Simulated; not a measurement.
# HfTa2: one candidate structure, part 3 of 4

Where does HfTa2 go from the start given, cubic Laves (C15) type (Fd-3m, No. 227)?

DFT PBE, scalar-relativistic, plane waves, PAW.

### 4 Full relaxation

Contents of input.yaml:

```yaml
crystal:
  lattice:
    - [0.0, 3.9228367982, 3.9228367982]
    - [3.9228367982, 0.0, 3.9228367982]
    - [3.9228367982, 3.9228367982, 0.0]
  atoms:
    - { symbol: Hf, position: [0.5, 0.5, 0.5] }
    - { symbol: Hf, position: [0.75, 0.75, 0.75] }
    - { symbol: Ta, position: [0.125, 0.125, 0.125] }
    - { symbol: Ta, position: [0.625, 0.125, 0.125] }
    - { symbol: Ta, position: [0.125, 0.125, 0.625] }
    - { symbol: Ta, position: [0.125, 0.625, 0.125] }
basis:
  ecutwfc: 420
kpoints:
  mp_grid: { grid: [8, 8, 8] }
hamiltonian:
  xc: pbe
scf:
  occupations: { method: gaussian, width: 0.1 }
output:
  forces: true
  stress: true
  eigenvalues: true
relax:
  adjacent_minimum: "off"
  f_tol: 0.01
  max_steps: 80
  cell: { stress_tol: 0.05 }
```

Run with:

```
$ dft run input.yaml --threads 1 --pin off --max-ram 2560MiB --backend cpu --events-out ev --progress --plain --runs-dir out
```

Log:

```text
Warning: RAYON_NUM_THREADS=1 ignored (pool sized by the plan → 1); use --threads N
Engine: dft, aarch64-unknown-linux-gnu
Pseudopotentials: kind: paw
Pseudopotential: Hf, paw, valence charge 26, recommended cutoff 420 eV (normal), Hf.paw
Pseudopotential: Ta, paw, valence charge 13, recommended cutoff 420 eV (normal), Ta.paw
Functional definition: PBE
  parameter kappa = 0.804
  parameter beta = 0.06672455060314922
  exchange = pbe_x(kappa = kappa, mu = beta*pi^2/3)
  correlation = pbe_c(beta = beta)
Crystal: 6 atoms, lattice volume = 120.734 Å³
Basis set: ecut = 420 eV, 2397 PW (Γ), exchange–correlation on 80×80×80 points (8 copies of the dense FFT grid, shifted against one another)
Bands: 63, of which v1, the nominal top of the filled ones, is band 52 counted from 1 (51 counted from 0)
Symmetry: 48 space group operations
Space group: Fd-3m (ITA 227), of the structure as read, at distance tolerance 4.9e-5 Å
k-points: 29 of 512
Non-local potential: Hf, projectors of the file, l = 0: 3, l = 1: 2, l = 2: 2, l = 3: 3
Non-local potential: Ta, projectors of the file, l = 0: 3, l = 1: 2, l = 2: 2, l = 3: 1
PAW form: soft (Blöchl's): semilocal exchange-correlation on the pseudo side does not see the compensation charge
PAW one-centre angular grid: Hf, 590 points (default); XC on 64 Gauss nodes
PAW one-centre angular grid: Ta, 590 points (default); XC on 64 Gauss nodes
Initial density: superposition of atomic densities (neutral atoms: chi_scale 0, normalization atom), corrected by the library's trained network
Initial wavefunctions: pseudopotential atomic-orbital guess
Functional: x = pbe(κ = 0.804, μ = 0.2195149727645171), c = pbe(β = 0.06672455060314922)
SCF iter   1: F=—  HF=-71171.255638 eV  |F-HF|=—  |Δ(HF+E_count)|=         —  Δρ=3.89e-3  dr2=1.61e-2  ethr=1.77e-3  ⟨swp⟩=4.3  Hψ=6870  notcnv=0  defer=4
preconditioner: auto → Kerker (q_TF=auto, 2.661 Å⁻¹)  [metal: Δε(μ)=0.007 eV  Ē_g=9.079 eV  σ=0.100 eV  W_gap=0.04  n_scr=50 (ndim 8)  ℏωp=25.3 eV  f_vac=0.000  D(μ)=14.65/eV (n_scr^D=180)]
SCF iter   2: F=—  HF=-71171.253679 eV  |F-HF|=—  |Δ(HF+E_count)|=   1.96e-3  Δρ=2.32e-3  dr2=6.05e-3  ethr=1.55e-5  ⟨swp⟩=1.1  Hψ=2120  notcnv=0  defer=5
SCF iter   3: F=—  HF=-71171.252612 eV  |F-HF|=—  |Δ(HF+E_count)|=   1.07e-3  Δρ=2.46e-4  dr2=5.01e-5  ethr=5.82e-6  ⟨swp⟩=2.0  Hψ=2144  notcnv=0  defer=5
SCF iter   4: F=—  HF=-71171.252580 eV  |F-HF|=—  |Δ(HF+E_count)|=   3.22e-5  Δρ=1.60e-4  dr2=1.91e-5  ethr=4.82e-8  ⟨swp⟩=2.0  Hψ=3106  notcnv=0  defer=5
SCF iter   5: F=—  HF=-71171.252582 eV  |F-HF|=—  |Δ(HF+E_count)|=   1.98e-6  Δρ=6.48e-5  dr2=3.48e-6  ethr=1.84e-8  ⟨swp⟩=2.0  Hψ=2110  notcnv=0  defer=5
SCF iter   6: F=—  HF=-71171.252582 eV  |F-HF|=—  |Δ(HF+E_count)|=   2.24e-7  Δρ=1.51e-5  dr2=2.52e-7  ethr=3.35e-9  ⟨swp⟩=2.0  Hψ=2689  notcnv=0  defer=5
SCF iter   7: F=-71171.252582 eV  HF=-71171.252582 eV  |F-HF|=6.16e-9  |Δ(HF+E_count)|=  4.37e-10  Δρ=2.65e-6  dr2=9.43e-9  ethr=9.62e-11  ⟨swp⟩=9.0  Hψ=7224  notcnv=0
SCF 1 converged in 7 iterations: F = -71171.252582 eV  dr2 = 9.43e-9
relax step   1: F+E_penalty+E_count = -71171.25258201 eV  Δ(F+E_penalty+E_count) = +0.000e0 eV  max|allowed force component| = 4.240e-18 eV/Å  Δτ_max = 0.0000 Å  P = -0.143 GPa  Ω = 120.734 Å³  (7 SCF iters, dr2 threshold 1.00e-7 eV, accepted)
Crystal: 6 atoms, lattice volume = 120.401 Å³
Initial density: handed on by an earlier stage of this run
Initial wavefunctions: those handed on with the density
iter 1 solved again at ethr=2.16e-8 eV; its pass at ethr=3.10e-3 eV (dr2=2.24e-5 eV) is discarded
SCF iter   1: F=—  HF=-71171.252537 eV  |F-HF|=—  |Δ(HF+E_count)|=         —  Δρ=9.55e-5  dr2=1.91e-5  ethr=2.16e-8  ⟨swp⟩=3.0  Hψ=8357  notcnv=0
preconditioner: auto → Kerker (q_TF=auto, 2.663 Å⁻¹)  [metal: Δε(μ)=0.008 eV  Ē_g=9.099 eV  σ=0.100 eV  W_gap=0.04  n_scr=50 (ndim 8)  ℏωp=25.3 eV  f_vac=0.000  D(μ)=14.86/eV (n_scr^D=180)]
SCF iter   2: F=—  HF=-71171.252539 eV  |F-HF|=—  |Δ(HF+E_count)|=   2.57e-6  Δρ=5.13e-5  dr2=4.67e-6  ethr=1.83e-8  ⟨swp⟩=1.0  Hψ=1827  notcnv=0
SCF iter   3: F=—  HF=-71171.252539 eV  |F-HF|=—  |Δ(HF+E_count)|=   6.04e-8  Δρ=1.12e-5  dr2=1.76e-7  ethr=4.49e-9  ⟨swp⟩=2.0  Hψ=2597  notcnv=0
iter 4 did not close the SCF: its close was put off for the readings that it lacked (scf_convergence_deferred on its scf_iter line)
SCF iter   4: F=-71171.252539 eV  HF=-71171.252539 eV  |F-HF|=2.48e-8  |Δ(HF+E_count)|=   2.24e-7  Δρ=6.62e-6  dr2=4.83e-8  ethr=1.69e-10  ⟨swp⟩=2.0  Hψ=3226  notcnv=0
iter 5 did not close the SCF: its close was put off for the readings that it lacked (scf_convergence_deferred on its scf_iter line)
SCF iter   5: F=-71171.252539 eV  HF=-71171.252539 eV  |F-HF|=1.05e-9  |Δ(HF+E_count)|=   1.03e-8  Δρ=1.06e-6  dr2=1.26e-9  ethr=4.65e-11  ⟨swp⟩=2.0  Hψ=3219  notcnv=0
SCF iter   6: F=-71171.252539 eV  HF=-71171.252539 eV  |F-HF|=1.75e-10  |Δ(HF+E_count)|=  6.40e-10  Δρ=4.16e-7  dr2=2.08e-10  ethr=1.21e-12  ⟨swp⟩=1.1  Hψ=5202  notcnv=0
SCF 2 converged in 6 iterations: F = -71171.252539 eV  dr2 = 2.08e-10
relax step   2: F+E_penalty+E_count = -71171.25253922 eV  Δ(F+E_penalty+E_count) = +4.279e-5 eV  max|allowed force component| = 3.816e-17 eV/Å  Δτ_max = 0.0000 Å  P = +0.282 GPa  Ω = 120.401 Å³  energy of the carried Pulay correction = +1.008e-4 eV  (6 SCF iters, dr2 threshold 5.13e-8 eV, rejected (line search))
Crystal: 6 atoms, lattice volume = 120.622 Å³
iter 1 solved again at ethr=9.62e-9 eV; its pass at ethr=3.10e-3 eV (dr2=1.00e-5 eV) is discarded
SCF iter   1: F=—  HF=-71171.252665 eV  |F-HF|=—  |Δ(HF+E_count)|=         —  Δρ=6.31e-5  dr2=8.30e-6  ethr=9.62e-9  ⟨swp⟩=3.0  Hψ=8363  notcnv=0
preconditioner: auto → Kerker (q_TF=auto, 2.662 Å⁻¹)  [metal: Δε(μ)=0.008 eV  Ē_g=9.099 eV  σ=0.100 eV  W_gap=0.04  n_scr=50 (ndim 8)  ℏωp=25.3 eV  f_vac=0.000  D(μ)=14.91/eV (n_scr^D=180)]
SCF iter   2: F=—  HF=-71171.252666 eV  |F-HF|=—  |Δ(HF+E_count)|=   1.59e-6  Δρ=3.40e-5  dr2=2.03e-6  ethr=7.98e-9  ⟨swp⟩=1.0  Hψ=1827  notcnv=0
SCF iter   3: F=—  HF=-71171.252666 eV  |F-HF|=—  |Δ(HF+E_count)|=   2.71e-8  Δρ=7.95e-6  dr2=8.96e-8  ethr=1.96e-9  ⟨swp⟩=2.0  Hψ=2593  notcnv=0
SCF iter   4: F=—  HF=-71171.252666 eV  |F-HF|=—  |Δ(HF+E_count)|=   1.08e-7  Δρ=4.35e-6  dr2=2.12e-8  ethr=8.62e-11  ⟨swp⟩=2.0  Hψ=3226  notcnv=0
SCF iter   5: F=—  HF=-71171.252666 eV  |F-HF|=—  |Δ(HF+E_count)|=   4.35e-9  Δρ=6.86e-7  dr2=5.20e-10  ethr=2.04e-11  ⟨swp⟩=2.0  Hψ=3220  notcnv=0
SCF iter   6: F=—  HF=-71171.252666 eV  |F-HF|=—  |Δ(HF+E_count)|=  2.62e-10  Δρ=2.70e-7  dr2=8.73e-11  ethr=1.00e-12  ⟨swp⟩=4.9  Hψ=6673  notcnv=0
SCF iter   7: F=-71171.252666 eV  HF=-71171.252666 eV  |F-HF|=1.46e-11  |Δ(HF+E_count)|=  4.37e-11  Δρ=3.87e-8  dr2=1.46e-12  ethr=1.00e-12  ⟨swp⟩=4.0  Hψ=5537  notcnv=0
SCF 3 converged in 7 iterations: F = -71171.252666 eV  dr2 = 1.46e-12
relax step   3: F+E_penalty+E_count = -71171.25266631 eV  Δ(F+E_penalty+E_count) = -8.430e-5 eV  max|allowed force component| = 5.127e-17 eV/Å  Δτ_max = 0.0000 Å  P = -0.000 GPa  Ω = 120.622 Å³  energy of the carried Pulay correction = +3.394e-5 eV  (7 SCF iters, accepted)
Initial wavefunctions: pseudopotential atomic-orbital guess (no wavefunctions were taken with the density)
iter 1 solved again at ethr=1.83e-8 eV; its pass at ethr=3.10e-3 eV (dr2=1.91e-5 eV) is discarded
SCF iter   1: F=—  HF=-71171.252595 eV  |F-HF|=—  |Δ(HF+E_count)|=         —  Δρ=3.04e-6  dr2=1.39e-9  ethr=1.83e-8  ⟨swp⟩=3.2  Hψ=11954  notcnv=0
preconditioner: auto → Kerker (q_TF=auto, 2.662 Å⁻¹)  [metal: Δε(μ)=0.008 eV  Ē_g=9.098 eV  σ=0.100 eV  W_gap=0.04  n_scr=50 (ndim 8)  ℏωp=25.3 eV  f_vac=0.000  D(μ)=14.91/eV (n_scr^D=180)]
SCF iter   2: F=—  HF=-71171.252596 eV  |F-HF|=—  |Δ(HF+E_count)|=   1.46e-6  Δρ=1.79e-6  dr2=1.04e-9  ethr=1.34e-12  ⟨swp⟩=3.0  Hψ=4570  notcnv=0
SCF iter   3: F=—  HF=-71171.252596 eV  |F-HF|=—  |Δ(HF+E_count)|=  5.82e-11  Δρ=1.04e-6  dr2=2.47e-10  ethr=1.00e-12  ⟨swp⟩=2.0  Hψ=2757  notcnv=0
iter 4 did not close the SCF: its close was put off for the readings that it lacked (scf_convergence_deferred on its scf_iter line)
SCF iter   4: F=-71171.252596 eV  HF=-71171.252596 eV  |F-HF|=2.91e-11  |Δ(HF+E_count)|=  1.46e-10  Δρ=1.85e-7  dr2=9.54e-12  ethr=1.00e-12  ⟨swp⟩=1.2  Hψ=1833  notcnv=0
iter 5 did not close the SCF: its close was put off for the readings that it lacked (scf_convergence_deferred on its scf_iter line)
SCF iter   5: F=-71171.252596 eV  HF=-71171.252596 eV  |F-HF|=1.46e-11  |Δ(HF+E_count)|=  1.46e-11  Δρ=3.31e-8  dr2=4.98e-13  ethr=1.00e-12  ⟨swp⟩=1.0  Hψ=1827  notcnv=0
iter 6 did not close the SCF: its close was put off for the readings that it lacked (scf_convergence_deferred on its scf_iter line)
SCF iter   6: F=-71171.252596 eV  HF=-71171.252596 eV  |F-HF|=1.46e-11  |Δ(HF+E_count)|=    0.00e0  Δρ=6.55e-9  dr2=3.60e-14  ethr=1.00e-12  ⟨swp⟩=1.0  Hψ=1827  notcnv=0
iter 7 did not close the SCF: its close was put off for the readings that it lacked (scf_convergence_deferred on its scf_iter line)
SCF iter   7: F=-71171.252596 eV  HF=-71171.252596 eV  |F-HF|=1.46e-11  |Δ(HF+E_count)|=    0.00e0  Δρ=2.03e-9  dr2=6.07e-15  ethr=1.00e-12  ⟨swp⟩=1.0  Hψ=1827  notcnv=0
SCF iter   8: F=-71171.252596 eV  HF=-71171.252596 eV  |F-HF|=0.00e0  |Δ(HF+E_count)|=  1.46e-11  Δρ=3.94e-10  dr2=1.68e-16  ethr=1.00e-12  ⟨swp⟩=1.1  Hψ=3796  notcnv=0
SCF 4 converged in 8 iterations: F = -71171.252596 eV  dr2 = 1.68e-16
relax step   4: F+E_penalty+E_count = -71171.25259629 eV  Δ(F+E_penalty+E_count) = +7.002e-5 eV  max|allowed force component| = 5.590e-17 eV/Å  Δτ_max = 0.0000 Å  P = -0.001 GPa  Ω = 120.622 Å³  stress off target by 6.06e-4 GPa  SCF on the basis re-selected at this cell (its energy is not comparable with the rows above)  (8 SCF iters)
basis re-selected at this cell: Δ(F+E_penalty+E_count) = +7.002e-5 eV, ΔP = -0.000 GPa vs the last step (what re-selecting the basis moved, of the pressure what is left beyond the Pulay correction that the steps carried, after the strain that the cell walked since its last selection, with what the two solves' SCF thresholds leave and, on support functions, any second-order correction that the steps lacked; it is no measure of the basis error at this ecutwfc). This SCF's stress stands 6.06e-4 GPa from its target on what of the cell is left free (relax.cell.stress_tol is 5.00e-2 GPa) and its largest allowed force component is 5.59e-17 eV/Å (relax.f_tol is 1.00e-2 eV/Å): within both
SCF converged after 8 iterations
Free energy (F): -71171.252596 eV
Harris-Foulkes:  -71171.252596 eV  (|F-HF|=0.00e0)
Internal energy: -71171.178061 eV  (E = F + TS)
E sigma→0 (E₀):  -71171.215329 eV
Entropy (-TS):   -0.074535 eV (-12.422 meV/atom)
Fermi energy:    18.059939 eV
--- Per-component energies (eV) ---
  E_band       = -428.515210
  E_kinetic    = 2305.854505
  E_local      = -13407.906955  (includes V_loc(G=0)·N_el)
  E_nonlocal   = -2426.651337
  E_hartree    = 6024.151916
  E_xc         = -1471.360923
  E_vxc        = -1345.209609  (∫ρ·V_xc dr)
  E_paw        = -47440.575137  (= ΣΔE_a)
  E_vpaw       = 2397.093761  (= ΣTr[D̂ρ^β])
  E_aug_tail   = 0.000592  (compensation charges beyond the density's cutoff)
  E_ewald      = -14754.690723
  E_smearing   = -0.074535  (= −TS)
  E_closure    = 0.000000  (closes the sum)
  Σ components = -71171.252596   (vs F -71171.252596, Δ=0.00e0)
--- Forces (eV/Å), atoms counted from 1 ---
  atom   1  Hf     0.00000000     0.00000000     0.00000000
  atom   2  Hf    -0.00000000    -0.00000000    -0.00000000
  atom   3  Ta     0.00000000     0.00000000     0.00000000
  atom   4  Ta     0.00000000     0.00000000    -0.00000000
  atom   5  Ta     0.00000000    -0.00000000    -0.00000000
  atom   6  Ta     0.00000000    -0.00000000     0.00000000
  max |Σ_I F_I| component: 1.85e-17 eV/Å
--- Stress (GPa, compression-positive) ---
       -0.000606       0.000000       0.000000
        0.000000      -0.000606       0.000000
        0.000000       0.000000      -0.000606
  P = ⅓ Tr σ = -0.0006 GPa (-0.006 kbar)
--- Band table (eV; the first three rows and the last of 29) ---
  k-point 0: bands = ["-48.7580", "-48.6078", "-48.6078", "-48.6078", "-43.3336", "-43.3184", "-16.3961", "-15.6660", "-15.6660", "-15.6660", "-15.4326", "-15.4326", "-14.8509", "-14.8509", "-14.8509", "-14.6526", "-14.6526", "-14.6526", "-12.0074", "-12.0074", "-12.0074", "-11.8801", "-11.8801", "-11.8801", "6.6852", "6.6919", "6.6919", "6.6919", "6.6944", "6.6944", "6.6944", "6.7046", "6.7046", "6.7046", "6.7086", "6.7086", "6.7086", "6.7107", "10.7768", "13.5720", "14.9597", "14.9597", "14.9597", "16.1262", "16.1262", "16.1262", "17.1086", "17.1086", "18.0627", "18.0627", "18.6050", "18.6050", "18.6050", "20.2491", "20.2491", "20.2491", "20.8056", "20.8891", "20.8891", "22.0173", "22.0173", "22.0173", "22.9582"]
  k-point 1: bands = ["-48.7538", "-48.6121", "-48.6078", "-48.6078", "-43.3331", "-43.3188", "-16.3584", "-15.6548", "-15.6483", "-15.6483", "-15.4244", "-15.4244", "-14.8729", "-14.8729", "-14.8508", "-14.7112", "-14.6603", "-14.6603", "-12.0069", "-12.0069", "-12.0031", "-11.8863", "-11.8799", "-11.8799", "6.6857", "6.6913", "6.6913", "6.6918", "6.6946", "6.6957", "6.6957", "6.7038", "6.7038", "6.7045", "6.7087", "6.7087", "6.7087", "6.7102", "10.9581", "13.6982", "15.0099", "15.0311", "15.0311", "15.8867", "16.2033", "16.2033", "17.1729", "17.1729", "18.0797", "18.0797", "18.3709", "18.5224", "18.5224", "20.2166", "20.2282", "20.2282", "20.6800", "20.8168", "20.8168", "21.9648", "21.9953", "21.9953", "22.9871"]
  k-point 2: bands = ["-48.7424", "-48.6237", "-48.6078", "-48.6078", "-43.3320", "-43.3200", "-16.2612", "-15.6134", "-15.6077", "-15.6077", "-15.3908", "-15.3908", "-14.9425", "-14.9425", "-14.8730", "-14.8507", "-14.6742", "-14.6742", "-12.0058", "-12.0058", "-11.9969", "-11.8970", "-11.8794", "-11.8794", "6.6869", "6.6913", "6.6913", "6.6915", "6.6951", "6.6976", "6.6976", "6.7023", "6.7023", "6.7040", "6.7082", "6.7082", "6.7088", "6.7090", "11.4726", "13.9507", "15.1685", "15.2087", "15.2087", "15.3849", "16.4343", "16.4343", "17.3377", "17.3377", "17.8766", "18.0538", "18.0538", "18.3550", "18.3550", "19.9210", "20.2196", "20.2196", "20.2739", "20.5222", "20.5222", "21.8445", "22.0402", "22.0402", "22.9687"]
  k-point 28: bands = ["-48.6833", "-48.6833", "-48.6078", "-48.6078", "-43.3260", "-43.3260", "-15.7748", "-15.7748", "-15.4538", "-15.4538", "-15.2381", "-15.2381", "-15.2255", "-15.2255", "-14.9766", "-14.9766", "-14.7949", "-14.7949", "-12.0187", "-12.0187", "-11.9424", "-11.9424", "-11.8716", "-11.8716", "6.6907", "6.6907", "6.6949", "6.6949", "6.6957", "6.6957", "6.6999", "6.6999", "6.7023", "6.7023", "6.7053", "6.7053", "6.7078", "6.7078", "14.1516", "14.1516", "14.6095", "14.6095", "16.3817", "16.3817", "16.5885", "16.5885", "17.1643", "17.1643", "17.3976", "17.3976", "17.9643", "17.9643", "18.3520", "18.3520", "18.9567", "18.9567", "20.3023", "20.3023", "21.6907", "21.6907", "21.8714", "21.8714", "22.5262"]
--- Relaxed structure (3 steps of the walk, 2 accepted, 1 SCFs on fresh bases) ---
  F+E_penalty+E_count = -71171.25259629 eV   max|allowed force component| = 5.590e-17 eV/Å   (the final SCF, on the basis selected at the relaxed cell)
  cell:  # Å, volume = 120.6221 Å³
    - [7.643058049343385e-35, 3.921621051895698, 3.921621051895698]
    - [3.921621051895698, 2.292917414803015e-34, 3.921621051895698]
    - [3.921621051895698, 3.921621051895698, 1.0190744065791179e-34]
  atoms:
    - { symbol: Hf, position: [0.49999999999999994, 0.49999999999999994, 0.49999999999999994] }
    - { symbol: Hf, position: [0.7499999999999999, 0.7499999999999999, 0.7499999999999999] }
    - { symbol: Ta, position: [0.12499999999999999, 0.12499999999999999, 0.12499999999999999] }
    - { symbol: Ta, position: [0.6249999999999999, 0.125, 0.125] }
    - { symbol: Ta, position: [0.12499999999999999, 0.12499999999999999, 0.6249999999999999] }
    - { symbol: Ta, position: [0.125, 0.6249999999999999, 0.125] }
```

Run time: 60 s. Hardware: 1 thread of Arm Neoverse V1, shared host; peak memory 0.5 GiB.

Step by step:

```
step  energy from step 1 (eV/cell)  largest force component (eV/Å)  pressure (GPa)  volume (Å³)
   1                        0.0000                          0.0000           -0.14       120.73
   2                        0.0000                          0.0000            0.28       120.40
   3                       -0.0001                          0.0000            0.00       120.62
   4                        0.0000                          0.0000            0.00       120.62
```

Step 1 is the start. Step 4 repeats the geometry before it on a plane-wave basis chosen anew for that cell, so its energy need not be comparable with the rows above. Step 2 was tried and not accepted.

Lengths and angles in the start's conventional setting:

|  | before | after | change |
| --- | --- | --- | --- |
| a (Å) | 7.846 | 7.843 | 0.0 % |
| b (Å) | 7.846 | 7.843 | 0.0 % |
| c (Å) | 7.846 | 7.843 | 0.0 % |
| volume (Å³/atom) | 20.12 | 20.10 | -0.1 % |
| shortest distance (Å) | 2.774 | 2.773 | 0.0 % |
| space group (0.01 Å) | Fd-3m | Fd-3m | same |

The run keeps the 48 symmetry operations of the start, so it could not have lowered the symmetry.

### 5 The same system, input altered

Edit input.yaml of step 4 so:

```diff
@@ -20,6 +20,8 @@
   occupations: { method: gaussian, width: 0.1 }
+  mixing_beta: 400
+  max_iter: 75
 output:
   forces: true
+  eigenvalues: true
   stress: true
-  eigenvalues: true
 relax:
```

Run with:

```
$ dft run input.yaml --threads 1 --pin off --max-ram 2560MiB --backend cpu --events-out ev --progress --plain --runs-dir out
```

Log:

```text
Error: YAML parse error: error: line 21 column 3: unknown field `mixing_beta`, expected one of max_iter, algorithm, n_extra_bands, self_checks, convergence, lower_state_search, omitted_lower_state_checks, lower_solution_reach, mixing, occupations, eigensolver, initial_density, exx
  --> <input>:21:3
   |
19 | scf:
20 |   occupations: { method: gaussian, width: 0.1 }
21 |   mixing_beta: 400
   |   ^ unknown field `mixing_beta`, expected one of max_iter, algorithm, n_extra_bands, self_checks, convergence, lower_state_search, omitted_lower_state_checks, lower_solution_reach, mixing, occupations, eigensolver, initial_density, exx
22 |   max_iter: 75
23 | output:
   |
```

Run time: 0.03 s. Hardware: 1 thread of Arm Neoverse V1, shared host; peak memory 0.021 GiB.

### 6 Diagnosis

The program refused the input before any cycle. The line that matters: «line 21 column 3: unknown field `mixing_beta`, expected one of max_iter, algorithm, n_extra_bands, self_checks, convergence, ...»

Look at the input: scf.mixing_beta is 400; scf.max_iter is 75. The key belongs to a different code's input format, or to another block.


### 7 Reference for the rattle test

Edit input.yaml of step 4 so:

```diff
@@ -2,5 +2,5 @@
   lattice:
-    - [0.0, 3.9228367982, 3.9228367982]
-    - [3.9228367982, 0.0, 3.9228367982]
-    - [3.9228367982, 3.9228367982, 0.0]
+    - [0.0, 3.9216210519, 3.9216210519]
+    - [3.9216210519, 0.0, 3.9216210519]
+    - [3.9216210519, 3.9216210519, 0.0]
   atoms:
@@ -15,3 +15,3 @@
 kpoints:
-  mp_grid: { grid: [8, 8, 8] }
+  mp_grid: { grid: [6, 6, 6] }
 hamiltonian:
@@ -24,6 +24 @@
   eigenvalues: true
-relax:
-  adjacent_minimum: "off"
-  f_tol: 0.01
-  max_steps: 80
-  cell: { stress_tol: 0.05 }
```

Run with:

```
$ dft run input.yaml --threads 1 --pin off --max-ram 2560MiB --backend cpu --events-out ev --progress --plain --runs-dir out
```

Log (excerpt; [...] marks lines left out):

```text
[...]
SCF converged after 7 iterations
Free energy (F): -71171.238229 eV
[...]
E sigma→0 (E₀):  -71171.199285 eV
Entropy (-TS):   -0.077888 eV (-12.981 meV/atom)
Fermi energy:    18.058323 eV
[...]
--- Forces (eV/Å), atoms counted from 1 ---
  atom   1  Hf     0.00000000    -0.00000000     0.00000000
  atom   2  Hf     0.00000000     0.00000000    -0.00000000
  atom   3  Ta     0.00000000     0.00000000    -0.00000000
  atom   4  Ta     0.00000000     0.00000000     0.00000000
  atom   5  Ta     0.00000000    -0.00000000     0.00000000
  atom   6  Ta     0.00000000    -0.00000000    -0.00000000
[...]
--- Stress (GPa, compression-positive) ---
        0.018724      -0.000000       0.000000
       -0.000000       0.018724       0.000000
        0.000000       0.000000       0.018724
  P = ⅓ Tr σ = 0.0187 GPa (0.187 kbar)
--- Band table (eV; the first three rows and the last of 16) ---
[...]
```

Wall time 7.9 s (1 thread of Arm Neoverse V1, shared host); peak memory 0.43 GiB.

(Continued in part 4 of 4.)
